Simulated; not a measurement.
# C: from a guess to a relaxed structure, part 3 of 4

Where does this trial cell of C go when cell and atoms are let free?

DFT PBE, scalar-relativistic, plane waves, PAW.

### Step 4. Full relaxation

The end of the coarse run is made exact in the group found at a tolerance of 0.06 Å and reduced to its primitive cell.

input.yaml reads:

```yaml
crystal:
  lattice:
    - [4.6640305471, 0.0, 0.0]
    - [0.0, 4.6640305471, 0.0]
    - [0.0, 0.0, 2.5244371224]
  atoms:
    - { symbol: C, position: [0.1034635064, 0.330986828, 0.2204141973] }
    - { symbol: C, position: [0.8965364936, 0.669013172, 0.7204141973] }
    - { symbol: C, position: [0.669013172, 0.1034635064, 0.9704141973] }
    - { symbol: C, position: [0.330986828, 0.8965364936, 0.4704141973] }
    - { symbol: C, position: [0.330986828, 0.1034635064, 0.0295858027] }
    - { symbol: C, position: [0.669013172, 0.8965364936, 0.5295858027] }
    - { symbol: C, position: [0.8965364936, 0.330986828, 0.7795858027] }
    - { symbol: C, position: [0.1034635064, 0.669013172, 0.2795858027] }
basis:
  ecutwfc: 420
kpoints:
  mp_grid: { grid: [6, 6, 10] }
hamiltonian:
  xc: pbe
scf:
  occupations: { method: gaussian, width: 0.02 }
output:
  forces: true
  stress: true
  eigenvalues: true
relax:
  adjacent_minimum: "off"
  f_tol: 0.01
  max_steps: 80
  cell: { stress_tol: 0.05 }
```

On the command line:

```
$ dft run input.yaml --threads 1 --pin off --max-ram 2560MiB --backend cpu --events-out ev --progress --plain --runs-dir out
```

Output:

```text
Warning: RAYON_NUM_THREADS=1 ignored (pool sized by the plan → 1); use --threads N
Engine: dft, aarch64-unknown-linux-gnu
Pseudopotentials: kind: paw
Pseudopotential: C, paw, valence charge 4, recommended cutoff 420 eV (normal), C.paw
Functional definition: PBE
  parameter kappa = 0.804
  parameter beta = 0.06672455060314922
  exchange = pbe_x(kappa = kappa, mu = beta*pi^2/3)
  correlation = pbe_c(beta = beta)
Crystal: 8 atoms, lattice volume = 54.915 Å³
Basis set: ecut = 420 eV, 1065 PW (Γ), exchange–correlation on 64×64×36 points (8 copies of the dense FFT grid, shifted against one another)
Bands: 24, of which v1, the nominal top of the filled ones, is band 16 counted from 1 (15 counted from 0)
Symmetry: 8 space group operations
Space group: P4322 (ITA 95), of the structure as read, at distance tolerance 3.8e-5 Å
k-points: 60 of 360 (time reversal used)
Non-local potential: C, projectors of the file, l = 0: 2, l = 1: 2, l = 2: 1
PAW form: soft (Blöchl's): semilocal exchange-correlation on the pseudo side does not see the compensation charge
PAW one-centre angular grid: C, 110 points (default); XC on 64 Gauss nodes
Initial density: superposition of atomic densities (neutral atoms: chi_scale 0, normalization atom), corrected by the library's trained network
Initial wavefunctions: pseudopotential atomic-orbital guess
Functional: x = pbe(κ = 0.804, μ = 0.2195149727645171), c = pbe(β = 0.06672455060314922)
SCF iter   1: F=—  HF=-1998.263079 eV  |F-HF|=—  |Δ(HF+E_count)|=         —  Δρ=9.71e-3  dr2=4.15e-2  ethr=1.77e-3  ⟨swp⟩=6.2  Hψ=6765  notcnv=0  defer=1
preconditioner: auto → none  [insulator: Δε(μ)=1.793 eV  Ē_g=14.761 eV  σ=0.020 eV  W_gap=1.00  n_scr=10 (ndim 8)  ℏωp=28.3 eV  f_vac=0.030  D(μ)=0.00/eV (n_scr^D=0)  ε∞_Penn≈4.7]
SCF iter   2: F=—  HF=-1998.251640 eV  |F-HF|=—  |Δ(HF+E_count)|=   1.14e-2  Δρ=3.58e-3  dr2=3.22e-3  ethr=1.30e-4  ⟨swp⟩=3.0  Hψ=2996  notcnv=0  defer=177
SCF iter   3: F=—  HF=-1998.252333 eV  |F-HF|=—  |Δ(HF+E_count)|=   6.94e-4  Δρ=9.47e-4  dr2=1.49e-4  ethr=1.01e-5  ⟨swp⟩=2.5  Hψ=2394  notcnv=0  defer=177
SCF iter   4: F=—  HF=-1998.252523 eV  |F-HF|=—  |Δ(HF+E_count)|=   1.90e-4  Δρ=2.14e-4  dr2=1.66e-5  ethr=4.64e-7  ⟨swp⟩=2.0  Hψ=2106  notcnv=0  defer=177
SCF iter   5: F=—  HF=-1998.252479 eV  |F-HF|=—  |Δ(HF+E_count)|=   4.42e-5  Δρ=6.20e-5  dr2=9.49e-7  ethr=5.19e-8  ⟨swp⟩=2.0  Hψ=2027  notcnv=0  defer=177
SCF iter   6: F=-1998.252480 eV  HF=-1998.252480 eV  |F-HF|=4.70e-8  |Δ(HF+E_count)|=   1.23e-6  Δρ=9.07e-6  dr2=1.70e-8  ethr=3.13e-10  ⟨swp⟩=10.1  Hψ=7353  notcnv=0
SCF 1 converged in 6 iterations: F = -1998.252480 eV  dr2 = 1.70e-8
relax step   1: F+E_penalty+E_count = -1998.25248018 eV  Δ(F+E_penalty+E_count) = +0.000e0 eV  max|allowed force component| = 5.612e-3 eV/Å  Δτ_max = 0.0000 Å  P = +0.117 GPa  Ω = 54.915 Å³  (6 SCF iters, dr2 threshold 1.00e-7 eV, accepted)
Crystal: 8 atoms, lattice volume = 54.930 Å³
Initial density: handed on by an earlier stage of this run
Initial wavefunctions: those handed on with the density
iter 1 solved again at ethr=6.50e-9 eV; its pass at ethr=3.10e-3 eV (dr2=2.08e-6 eV) is discarded
SCF iter   1: F=—  HF=-1998.252467 eV  |F-HF|=—  |Δ(HF+E_count)|=         —  Δρ=6.60e-5  dr2=1.84e-6  ethr=6.50e-9  ⟨swp⟩=2.1  Hψ=7952  notcnv=0
preconditioner: auto → none  [insulator: Δε(μ)=1.753 eV  Ē_g=14.749 eV  σ=0.020 eV  W_gap=1.00  n_scr=10 (ndim 8)  ℏωp=28.3 eV  f_vac=0.033  D(μ)=0.00/eV (n_scr^D=0)  ε∞_Penn≈4.7]
SCF iter   2: F=—  HF=-1998.252415 eV  |F-HF|=—  |Δ(HF+E_count)|=   5.15e-5  Δρ=2.63e-5  dr2=2.28e-7  ethr=5.76e-9  ⟨swp⟩=2.2  Hψ=2370  notcnv=0
SCF iter   3: F=-1998.252415 eV  HF=-1998.252415 eV  |F-HF|=1.89e-9  |Δ(HF+E_count)|=   2.45e-8  Δρ=3.95e-6  dr2=3.12e-9  ethr=2.71e-10  ⟨swp⟩=5.3  Hψ=5508  notcnv=0
SCF 2 converged in 3 iterations: F = -1998.252415 eV  dr2 = 3.12e-9
relax step   2: F+E_penalty+E_count = -1998.25241496 eV  Δ(F+E_penalty+E_count) = +6.523e-5 eV  max|allowed force component| = 2.389e-3 eV/Å  Δτ_max = 0.0001 Å  P = +0.046 GPa  Ω = 54.930 Å³  energy of the carried Pulay correction = -7.573e-5 eV  (3 SCF iters, dr2 threshold 8.67e-8 eV, accepted)
Crystal: 8 atoms, lattice volume = 54.937 Å³
iter 1 solved again at ethr=1.81e-9 eV; its pass at ethr=3.10e-3 eV (dr2=5.79e-7 eV) is discarded
SCF iter   1: F=—  HF=-1998.252434 eV  |F-HF|=—  |Δ(HF+E_count)|=         —  Δρ=3.32e-5  dr2=5.53e-7  ethr=1.81e-9  ⟨swp⟩=2.0  Hψ=7926  notcnv=0
preconditioner: auto → none  [insulator: Δε(μ)=1.753 eV  Ē_g=14.748 eV  σ=0.020 eV  W_gap=1.00  n_scr=10 (ndim 8)  ℏωp=28.3 eV  f_vac=0.033  D(μ)=0.00/eV (n_scr^D=0)  ε∞_Penn≈4.7]
SCF iter   2: F=—  HF=-1998.252383 eV  |F-HF|=—  |Δ(HF+E_count)|=   5.12e-5  Δρ=1.21e-5  dr2=6.33e-8  ethr=1.73e-9  ⟨swp⟩=2.8  Hψ=2498  notcnv=0
SCF iter   3: F=-1998.252383 eV  HF=-1998.252383 eV  |F-HF|=1.65e-9  |Δ(HF+E_count)|=   8.91e-9  Δρ=2.78e-6  dr2=3.96e-9  ethr=4.67e-11  ⟨swp⟩=4.9  Hψ=4764  notcnv=0
SCF 3 converged in 3 iterations: F = -1998.252383 eV  dr2 = 3.96e-9
relax step   3: F+E_penalty+E_count = -1998.25238301 eV  Δ(F+E_penalty+E_count) = +3.195e-5 eV  max|allowed force component| = 7.875e-4 eV/Å  Δτ_max = 0.0000 Å  P = +0.006 GPa  Ω = 54.937 Å³  energy of the carried Pulay correction = -1.106e-4 eV  (3 SCF iters, dr2 threshold 1.50e-8 eV, accepted)
Initial wavefunctions: pseudopotential atomic-orbital guess (no wavefunctions were taken with the density)
iter 1 solved again at ethr=3.84e-8 eV; its pass at ethr=3.10e-3 eV (dr2=1.23e-5 eV) is discarded
SCF iter   1: F=—  HF=-1998.252556 eV  |F-HF|=—  |Δ(HF+E_count)|=         —  Δρ=4.69e-6  dr2=5.20e-9  ethr=3.84e-8  ⟨swp⟩=3.5  Hψ=11534  notcnv=0
SCF iter   2: F=—  HF=-1998.252505 eV  |F-HF|=—  |Δ(HF+E_count)|=   5.14e-5  Δρ=2.25e-6  dr2=7.26e-10  ethr=1.62e-11  ⟨swp⟩=3.0  Hψ=2949  notcnv=0
SCF iter   3: F=—  HF=-1998.252505 eV  |F-HF|=—  |Δ(HF+E_count)|=  6.28e-10  Δρ=1.10e-6  dr2=1.43e-10  ethr=2.27e-12  ⟨swp⟩=2.4  Hψ=2210  notcnv=0
SCF iter   4: F=-1998.252505 eV  HF=-1998.252505 eV  |F-HF|=4.55e-13  |Δ(HF+E_count)|=  2.29e-10  Δρ=5.93e-8  dr2=9.71e-13  ethr=1.00e-12  ⟨swp⟩=4.2  Hψ=4651  notcnv=0
SCF 4 converged in 4 iterations: F = -1998.252505 eV  dr2 = 9.71e-13
relax step   4: F+E_penalty+E_count = -1998.25250472 eV  Δ(F+E_penalty+E_count) = -1.217e-4 eV  max|allowed force component| = 7.661e-4 eV/Å  Δτ_max = 0.0000 Å  P = +0.010 GPa  Ω = 54.937 Å³  stress off target by 1.64e-2 GPa  SCF on the basis re-selected at this cell (its energy is not comparable with the rows above)  (4 SCF iters)
basis re-selected at this cell: Δ(F+E_penalty+E_count) = -1.217e-4 eV, ΔP = +0.003 GPa vs the last step (what re-selecting the basis moved, of the pressure what is left beyond the Pulay correction that the steps carried, after the strain that the cell walked since its last selection, with what the two solves' SCF thresholds leave and, on support functions, any second-order correction that the steps lacked; it is no measure of the basis error at this ecutwfc). This SCF's stress stands 1.64e-2 GPa from its target on what of the cell is left free (relax.cell.stress_tol is 5.00e-2 GPa) and its largest allowed force component is 7.66e-4 eV/Å (relax.f_tol is 1.00e-2 eV/Å): within both
SCF converged after 4 iterations
Free energy (F): -1998.252505 eV
Harris-Foulkes:  -1998.252505 eV  (|F-HF|=4.55e-13)
Internal energy: -1998.252505 eV  (E = F + TS)
E sigma→0 (E₀):  -1998.252505 eV
Fermi energy:    11.065097 eV
--- Per-component energies (eV) ---
  E_band       = 57.360008
  E_kinetic    = 723.338587
  E_local      = -833.629403  (includes V_loc(G=0)·N_el)
  E_nonlocal   = 214.170786
  E_hartree    = 240.824779
  E_xc         = -384.798452
  E_vxc        = -477.150246  (∫ρ·V_xc dr)
  E_paw        = -791.990723  (= ΣΔE_a)
  E_vpaw       = -51.019343  (= ΣTr[D̂ρ^β])
  E_aug_tail   = 0.000053  (compensation charges beyond the density's cutoff)
  E_ewald      = -1166.168132
  E_smearing   = -0.000000  (= −TS)
  E_closure    = -0.000000  (closes the sum)
  Σ components = -1998.252505   (vs F -1998.252505, Δ=0.00e0)
--- Forces (eV/Å), atoms counted from 1 ---
  atom   1  C     -0.00061372     0.00076614     0.00001322
  atom   2  C      0.00061372    -0.00076614     0.00001322
  atom   3  C     -0.00076614    -0.00061372     0.00001322
  atom   4  C      0.00076614     0.00061372     0.00001322
  atom   5  C      0.00076614    -0.00061372    -0.00001322
  atom   6  C     -0.00076614     0.00061372    -0.00001322
  atom   7  C      0.00061372     0.00076614    -0.00001322
  atom   8  C     -0.00061372    -0.00076614    -0.00001322
  max |Σ_I F_I| component: 1.09e-16 eV/Å
--- Stress (GPa, compression-positive) ---
        0.016425      -0.000000      -0.000000
       -0.000000       0.016425      -0.000000
       -0.000000      -0.000000      -0.004168
  P = ⅓ Tr σ = 0.0096 GPa (0.096 kbar)
--- Band table (eV; the first three rows and the last of 60) ---
  k-point 0: bands = ["-10.5266", "-7.8597", "-4.7877", "-4.7877", "-0.6524", "0.5198", "1.7919", "1.7919", "4.4961", "5.9572", "5.9572", "7.2513", "9.0415", "9.0415", "9.9442", "10.1888", "14.4391", "14.5453", "14.5453", "17.2585", "17.2585", "17.5270", "18.3189", "18.3623"]
  k-point 1: bands = ["-10.3444", "-7.6797", "-4.6848", "-4.5899", "-0.4845", "0.6371", "1.8136", "1.8984", "4.1328", "4.5571", "5.8227", "6.9163", "8.8841", "9.1607", "9.1694", "9.5535", "14.6613", "15.1442", "15.3992", "16.9274", "17.3402", "17.8913", "18.3673", "18.4689"]
  k-point 2: bands = ["-9.8004", "-7.1419", "-4.3430", "-4.0809", "-0.0053", "0.9453", "1.4375", "1.6410", "2.5927", "4.4394", "4.5916", "5.7867", "7.3716", "8.6578", "8.6731", "9.0477", "14.3120", "15.6513", "16.2506", "16.4199", "17.1326", "18.8082", "18.9463", "19.0394"]
  k-point 59: bands = ["-5.1731", "-5.1731", "-4.8108", "-4.8108", "-1.8812", "-1.8812", "1.0962", "1.0962", "3.9794", "3.9794", "5.3716", "5.3716", "5.7510", "5.7510", "7.2207", "7.2207", "13.7654", "13.7654", "14.0279", "14.0279", "17.6358", "17.6358", "20.2496", "20.2496"]
--- Relaxed structure (3 steps of the walk, 3 accepted, 1 SCFs on fresh bases) ---
  F+E_penalty+E_count = -1998.25250472 eV   max|allowed force component| = 7.661e-4 eV/Å   (the final SCF, on the basis selected at the relaxed cell)
  cell:  # Å, volume = 54.9370 Å³
    - [4.664455169515521, -1.4770191033401368e-35, -4.116748597433017e-20]
    - [-4.4310573100204104e-35, 4.664455169515521, 1.329317193006123e-34]
    - [-2.2282171778248475e-20, 7.195016489666385e-35, 2.5250100925768773]
  atoms:
    - { symbol: C, position: [0.10343663932597587, 0.3309929862762293, 0.2204049525776409] }
    - { symbol: C, position: [0.8965633606740242, 0.6690070137237706, 0.7204049525776408] }
    - { symbol: C, position: [0.6690070137237706, 0.10343663932597587, 0.9704049525776409] }
    - { symbol: C, position: [0.3309929862762293, 0.8965633606740242, 0.4704049525776408] }
    - { symbol: C, position: [0.3309929862762293, 0.10343663932597587, 0.029595047422359088] }
    - { symbol: C, position: [0.6690070137237706, 0.8965633606740242, 0.5295950474223591] }
    - { symbol: C, position: [0.8965633606740242, 0.3309929862762293, 0.7795950474223591] }
    - { symbol: C, position: [0.10343663932597587, 0.6690070137237706, 0.279595047422359] }
```

Wall time 32 s (1 thread of Arm Neoverse V1, shared host); peak memory 0.36 GiB.

The steps of the relaxation:

```
step  E - E(step 1) (eV/cell)  largest force component (eV/Å)  pressure (GPa)  volume (Å³)
   1                   0.0000                          0.0056            0.12        54.91
   2                   0.0001                          0.0024            0.05        54.93
   3                   0.0001                          0.0008            0.01        54.94
   4                   0.0000                          0.0008            0.01        54.94
```

Step 1 is the start. Step 4 repeats the geometry before it on a plane-wave basis chosen anew for that cell, so its energy need not be comparable with the rows above.

|  | before | after | change |
| --- | --- | --- | --- |
| a (Å) | 4.664 | 4.664 | 0.0 % |
| b (Å) | 4.664 | 4.664 | 0.0 % |
| c (Å) | 2.524 | 2.525 | 0.0 % |
| volume (Å³/atom) | 6.86 | 6.87 | 0.0 % |
| shortest distance (Å) | 1.473 | 1.473 | 0.0 % |
| space group (0.01 Å) | P4_322 | P4_322 | same |

Forces and stress were held to the start's 8 operations: a distortion of lower symmetry was not tested.

(Part 3 of 4 ends here.)
